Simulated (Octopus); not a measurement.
# A workflow on SnH3F (SMILES [F][SnH3]), part 3 of 4

Octopus 16.4.

## (4) Energy and gradient at PZ81 LDA (scalar, in the pseudopotentials, pseudodojo_lda potentials, box margin 4 angstrom, extra states 0, grid spacing 0.17 angstrom, mix field default) (run 8)

Contents of geometry.xyz:

```xyz
5

F     -1.295000     0.733040     1.013300
Sn     0.090400    -0.051160    -0.070700
H     -0.538400    -0.040060    -1.650800
H      0.308900    -1.611760     0.568900
H      1.434100     0.969940     0.139300
```

Command:

```sh
$ OMP_NUM_THREADS=1 octopus > gs.log
```

Standard output:

```text
Version                : 16.4
************************** Calculation Mode **************************
Input: [CalculationMode = gs]
Input: [SpinComponents = unpolarized]
******************************* Space ********************************
Octopus will run in 3 dimension(s).
Octopus will treat the system as periodic in 0 dimension(s).
Input: [AllElectronType = no]
Input: [PseudopotentialSet = pseudodojo_lda]
Reading Coordinates from geometry.xyz
****************************** Species *******************************
  Species 'F'
    type             : pseudopotential
    file format      : UPF2
    valence charge   : 7.0
    atomic number    :   9
    form on file     : kleinman-bylander
    lmax             : 2
    llocal           : -1
    projectors per l : 2
    total projectors : 6
    application form : kleinman-bylander
    orbitals         :  4
    bound orbitals   :  4
  Species 'Sn'
    type             : pseudopotential
    file format      : UPF2
    valence charge   : 14.0
    atomic number    :  50
    form on file     : kleinman-bylander
    lmax             : 2
    llocal           : -1
    projectors per l : 2
    total projectors : 6
    application form : kleinman-bylander
    orbitals         :  9
    bound orbitals   :  9
  Species 'H'
    type             : pseudopotential
    file format      : UPF2
    valence charge   : 1.0
    atomic number    :   1
    form on file     : kleinman-bylander
    lmax             : 1
    llocal           : -1
    projectors per l : 2
    total projectors : 4
    application form : kleinman-bylander
    orbitals         :  1
    bound orbitals   :  1
Refinement of some symmetry elements was terminated before convergence was reached.
Some symmetry elements may remain unidentified.
***************************** Symmetries *****************************
Symmetry elements : (sigma)
Symmetry group    : Cs
Input: [CurvMethod = curv_affine]
Input: [DerivativesStencil = stencil_star]
Input: [SmearingFunction = semiconducting]
Input: [SymmetrizeDensity = no]
******************************* States *******************************
Total electronic charge  =       24.000
Number of states         =       12
States block-size        =        4
************************** Parallelization ***************************
Info: Octopus will run in *serial*
******************************** Grid ********************************
Simulation Box:
  Type = minimum
  Radius  [A] =   4.000
Main mesh:
  Spacing [A] = ( 0.170, 0.170, 0.170)    volume/point [A^3] =      0.00491
  # inner mesh =     117414
  # total mesh =     163189
  Grid Cutoff [eV] =  1301.142306    Grid Cutoff [Ry] =    95.632204
Input: [StatesPack = yes]
** Warning:
**   Unknown XC functional for species 'F'
** Warning:
**   The XCFunctional that you selected does not match the one used
**   to generate the pseudopotentials.
Input: [StatesOrthogonalization = cholesky_serial]
**************************** Theory Level ****************************
Input: [TheoryLevel = kohn_sham]
Exchange-correlation:
  Exchange
    Slater exchange (LDA)
  Correlation
    Perdew & Zunger (Modified) (LDA)
****************************** Hartree *******************************
Input: [DressedOrbitals = no]
The chosen Poisson solver is 'interpolating scaling functions'
Input: [FilterPotentials = filter_TS]
Info: Pseudopotential for F
  Radii for localized parts:
    local part     =  1.2 A
    non-local part =  1.3 A
    orbitals       =  3.5 A
Info: Pseudopotential for Sn
  Radii for localized parts:
    local part     =  1.3 A
    non-local part =  1.6 A
    orbitals       =  6.1 A
Info: Pseudopotential for H
  Radii for localized parts:
    local part     =  1.0 A
    non-local part =  0.8 A
    orbitals       =  4.6 A
Input: [RelativisticCorrection = non_relativistic]
Input: [DFTULevel = dft_u_none]
Input: [MagneticConstrain = 0]
****************** Approximate memory requirements *******************
Mesh
  global  :       1.2 MiB
  local   :       5.0 MiB
  total   :       6.2 MiB
States
  real    :      14.9 MiB (par_kpoints + par_states + par_domains)
  complex :      29.9 MiB (par_kpoints + par_states + par_domains)
Info: Generating external potential
      done.
Input: [InteractionTiming = timing_exact]
Info: Octopus initialization completed.
Info: Starting calculation mode.
Info: Allocating ground state wave-functions
      Block       1 contains       4 states:       1 -       4
      Block       2 contains       4 states:       5 -       8
      Block       3 contains       4 states:       9 -      12
Info: Ground-state allocation done.
Info: Could not find 'restart/gs' directory for restart.
Info: No restart information will be read.
** Warning:
**   Unable to read wavefunctions.
**   Starting from scratch!
**************************** Eigensolver *****************************
Input: [Eigensolver = cg]
Input: [Preconditioner = pre_filter]
Input: [PreconditionerFilterFactor = 0.5000]
Input: [SubspaceDiagonalization = standard]
Input: [MixField = potential] (what to mix during SCF cycles)
Input: [MixingScheme = broyden]
Info: Mixing uses    4 steps and restarts after   20 steps.
Input: [LCAOStart = lcao_states]
Input: [LCAOScaleFactor = 1.000]
Input: [LCAOMaximumOrbitalRadius = 10.58 A]
Info: Double-precision storage for     4 extra orbitals will be allocated.
Info: Unnormalized total charge =     23.997009
Info: Renormalized total charge =     24.000000
Info: Setting up Hamiltonian.
Info: Performing initial LCAO calculation with     16 orbitals.
Info: Getting Hamiltonian matrix elements.
Eigenvalues [eV]
 #st  Spin   Eigenvalue      Occupation
   1   --   -31.677832       2.000000
   2   --   -26.912193       2.000000
   3   --   -26.872245       2.000000
   4   --   -26.668354       2.000000
   5   --   -26.631092       2.000000
   6   --   -26.488911       2.000000
   7   --   -14.923901       2.000000
   8   --   -12.799519       2.000000
   9   --   -12.798740       2.000000
  10   --   -12.225376       2.000000
  11   --    -9.421717       2.000000
  12   --    -9.420811       2.000000
Info: Ground-state restart information will be written to 'restart/gs'.
Info: SCF using real wavefunctions.
Info: Starting SCF iteration.
*********************** SCF CYCLE ITER #    1 ************************
 etot  = -2.91459978E+03 abs_ev   =  3.80E+00 rel_ev   =  7.95E-03
 ediff =        1.07E+02 abs_dens =  2.81E+00 rel_dens =  1.17E-01
Converged eigenvectors: 0
#  State  Eigenvalue [eV]  Occupation    Error
      1      -31.717536    2.000000   ( 1.8E-02)
      2      -26.941446    2.000000   ( 1.7E-02)
      3      -26.900928    2.000000   ( 1.7E-02)
      4      -26.677381    2.000000   ( 1.1E-02)
      5      -26.639112    2.000000   ( 1.1E-02)
      6      -26.509020    2.000000   ( 1.4E-02)
      7      -15.253786    2.000000   ( 5.1E-02)
      8      -12.880571    2.000000   ( 2.5E-02)
      9      -12.879530    2.000000   ( 2.4E-02)
     10      -12.550713    2.000000   ( 4.6E-02)
     11       -9.894857    2.000000   ( 5.2E-02)
     12       -9.893410    2.000000   ( 5.2E-02)
                                                                     ^
*********************** SCF CYCLE ITER #    2 ************************
 etot  = -2.88535686E+03 abs_ev   =  1.82E+01 rel_ev   =  3.97E-02
 ediff =        1.07E+00 abs_dens =  8.20E-01 rel_dens =  3.42E-02
Converged eigenvectors: 0
#  State  Eigenvalue [eV]  Occupation    Error
      1      -29.295679    2.000000   ( 3.3E-02)
      2      -27.352577    2.000000   ( 3.3E-03)
      3      -27.313414    2.000000   ( 3.6E-03)
      4      -27.133091    2.000000   ( 3.3E-03)
      5      -27.098650    2.000000   ( 2.5E-03)
      6      -26.535150    2.000000   ( 1.1E-02)
      7      -14.510845    2.000000   ( 2.4E-02)
      8      -10.783881    2.000000   ( 1.8E-02)
      9      -10.554334    2.000000   ( 3.7E-02)
     10      -10.553592    2.000000   ( 3.7E-02)
     11       -9.249159    2.000000   ( 1.4E-02)
     12       -9.248437    2.000000   ( 1.3E-02)
                                                                     ^
[eigenvalue tables of the cycles between left out]
*********************** SCF CYCLE ITER #    3 ************************
 etot  = -2.86758208E+03 abs_ev   =  1.21E+01 rel_ev   =  2.71E-02
 ediff =        6.53E-01 abs_dens =  2.89E-01 rel_dens =  1.20E-02
*********************** SCF CYCLE ITER #    4 ************************
 etot  = -2.85849904E+03 abs_ev   =  1.00E+01 rel_ev   =  2.29E-02
 ediff =        3.34E-01 abs_dens =  1.95E-01 rel_dens =  8.11E-03
*********************** SCF CYCLE ITER #    5 ************************
 etot  = -2.85413944E+03 abs_ev   =  2.73E+00 rel_ev   =  6.28E-03
 ediff =        1.60E-01 abs_dens =  6.10E-02 rel_dens =  2.54E-03
*********************** SCF CYCLE ITER #    6 ************************
 etot  = -2.85361284E+03 abs_ev   =  5.58E-01 rel_ev   =  1.28E-03
 ediff =        1.94E-02 abs_dens =  3.65E-02 rel_dens =  1.52E-03
*********************** SCF CYCLE ITER #    7 ************************
 etot  = -2.85362190E+03 abs_ev   =  4.43E-02 rel_ev   =  1.02E-04
 ediff =        3.33E-04 abs_dens =  1.21E-02 rel_dens =  5.06E-04
*********************** SCF CYCLE ITER #    8 ************************
 etot  = -2.85384983E+03 abs_ev   =  7.69E-02 rel_ev   =  1.77E-04
 ediff =        8.38E-03 abs_dens =  3.84E-03 rel_dens =  1.60E-04
*********************** SCF CYCLE ITER #    9 ************************
 etot  = -2.85392558E+03 abs_ev   =  1.25E-02 rel_ev   =  2.86E-05
 ediff =        2.78E-03 abs_dens =  1.44E-03 rel_dens =  5.99E-05
*********************** SCF CYCLE ITER #   10 ************************
 etot  = -2.85390354E+03 abs_ev   =  7.22E-03 rel_ev   =  1.66E-05
 ediff =        8.10E-04 abs_dens =  5.96E-04 rel_dens =  2.48E-05
*********************** SCF CYCLE ITER #   11 ************************
 etot  = -2.85390547E+03 abs_ev   =  5.81E-04 rel_ev   =  1.34E-06
 ediff =        7.07E-05 abs_dens =  1.83E-04 rel_dens =  7.62E-06
*********************** SCF CYCLE ITER #   12 ************************
 etot  = -2.85391360E+03 abs_ev   =  3.06E-03 rel_ev   =  7.03E-06
 ediff =        2.99E-04 abs_dens =  1.42E-04 rel_dens =  5.93E-06
*********************** SCF CYCLE ITER #   13 ************************
 etot  = -2.85391044E+03 abs_ev   =  1.06E-03 rel_ev   =  2.45E-06
 ediff =        1.16E-04 abs_dens =  5.90E-05 rel_dens =  2.46E-06
*********************** SCF CYCLE ITER #   14 ************************
 etot  = -2.85390924E+03 abs_ev   =  2.75E-04 rel_ev   =  6.32E-07
 ediff =        4.43E-05 abs_dens =  2.30E-05 rel_dens =  9.59E-07
Converged eigenvectors: 0
#  State  Eigenvalue [eV]  Occupation    Error
      1      -28.217383    2.000000   ( 1.3E-06)
      2      -26.508779    2.000000   ( 1.5E-06)
      3      -26.477750    2.000000   ( 1.7E-06)
      4      -26.347138    2.000000   ( 1.1E-06)
      5      -26.323343    2.000000   ( 1.9E-06)
      6      -25.625280    2.000000   ( 1.6E-06)
      7      -13.483200    2.000000   ( 4.5E-07)
      8       -9.698854    2.000000   ( 6.2E-07)
      9       -9.366279    2.000000   ( 1.4E-06)
     10       -9.365450    2.000000   ( 1.5E-06)
     11       -8.040068    2.000000   ( 7.7E-07)
     12       -8.039548    2.000000   ( 1.1E-06)
                                                                     ^
*********************** SCF CYCLE ITER #   15 ************************
 etot  = -2.85390995E+03 abs_ev   =  2.33E-04 rel_ev   =  5.36E-07
 ediff =        2.62E-05 abs_dens =  1.34E-05 rel_dens =  5.59E-07
Converged eigenvectors: 0
#  State  Eigenvalue [eV]  Occupation    Error
      1      -28.217410    2.000000   ( 4.9E-07)
      2      -26.508783    2.000000   ( 1.3E-06)
      3      -26.477754    2.000000   ( 1.5E-06)
      4      -26.347143    2.000000   ( 1.0E-06)
      5      -26.323348    2.000000   ( 1.6E-06)
      6      -25.625294    2.000000   ( 1.4E-06)
      7      -13.483196    2.000000   ( 3.4E-07)
      8       -9.698874    2.000000   ( 3.6E-07)
      9       -9.366294    2.000000   ( 1.1E-06)
     10       -9.365464    2.000000   ( 1.1E-06)
     11       -8.040075    2.000000   ( 5.8E-07)
     12       -8.039555    2.000000   ( 8.5E-07)
                                                                     ^
Info: SCF converged in   15 iterations
** Warning:
**   Some of the states are not fully converged!
Info: Number of matrix-vector products:       2506
Octopus emitted 4 warnings.
```

Wall time 11 s (1 thread of AMD EPYC 9R45 (Zen 5), shared host); peak memory 0.13 GiB.

Runs 9 to 10 aren't shown in full; the table further down has their settings and results.

[end of part 3 of 4]
